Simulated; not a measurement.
CH5BGeO, SMILES [GeH3][CH]1BO1: vertical energies of changing the electron count, run with an electronic-structure code through its Python package.

The script, `run_ip.py`:
```python
"""Vertical ionisation energy and electron affinity of CH5BGeO."""

import dft as az


def energy_of(molecule, charge=0, unpaired=0):
    calc = molecule.calculation().basis(gaussian="def2-SVPD").functional("CAM-B3LYP")
    if charge:
        calc = calc.charge(charge)
    if unpaired:
        calc = calc.spin("collinear", total=unpaired)
    return calc.run(threads=1, pin="off").report["free_energy_ev"]

system = (
    az.Crystal.molecule()
    .atom("Ge", [-0.4424, 1.0641, 0.0312])
    .atom("C", [0.4818, -0.4615, -0.5915])
    .atom("B", [0.3486, -1.6937, 0.3572])
    .atom("O", [1.6112, -0.7374, 0.2289])
    .atom("H", [-1.9282, 1.0643, -0.5716])
    .atom("H", [-0.5524, 1.1368, 1.5672])
    .atom("H", [0.2579, 2.3898, -0.4729])
    .atom("H", [0.7448, -0.6299, -1.6679])
    .atom("H", [-0.4327, -2.1789, 1.1024])
)

# total-energy differences at one geometry
parent = energy_of(system, 0, 0)
cation = energy_of(system, 1, 1)
print(f"E(N)   = {parent:.5f} eV")
print(f"E(N-1) = {cation:.5f} eV  (1 unpaired)")
print(f"vertical ionisation energy {cation - parent:.3f} eV")
anion = energy_of(system, -1, 1)
print(f"E(N+1) = {anion:.5f} eV  (1 unpaired)")
print(f"vertical electron affinity {parent - anion:.3f} eV" + ("" if anion < parent else " (unbound in this basis)"))
print(f"fundamental gap IP - EA = {cation + anion - 2 * parent:.3f} eV")
```

What does it cost to change the electron count at this fixed geometry?

At this unrelaxed geometry removing an electron costs 9.69 eV and adding one releases 0.57 eV.

The output:

```console
$ python run_ip.py
E(N)   = -60349.25382 eV
E(N-1) = -60339.56182 eV  (1 unpaired)
vertical ionisation energy 9.692 eV
E(N+1) = -60349.82321 eV  (1 unpaired)
vertical electron affinity 0.569 eV
fundamental gap IP - EA = 9.123 eV
```

Total energies depend on the basis set; only differences at equal settings carry meaning. The geometry is a force-field or estimated start, not a minimum of this method, and the basis set is short of its limit. All parts are taken at fixed geometry, without zero-point energy. At an unrelaxed start these energies can be a whole eV from those at the minimum, and a small affinity can change sign. Hardware and time: 43 s on 1 thread of Arm Neoverse V2, with other jobs on the host, peak memory 0.8 GiB.

(Lines on the test bed's own set-up are left out of the output.)
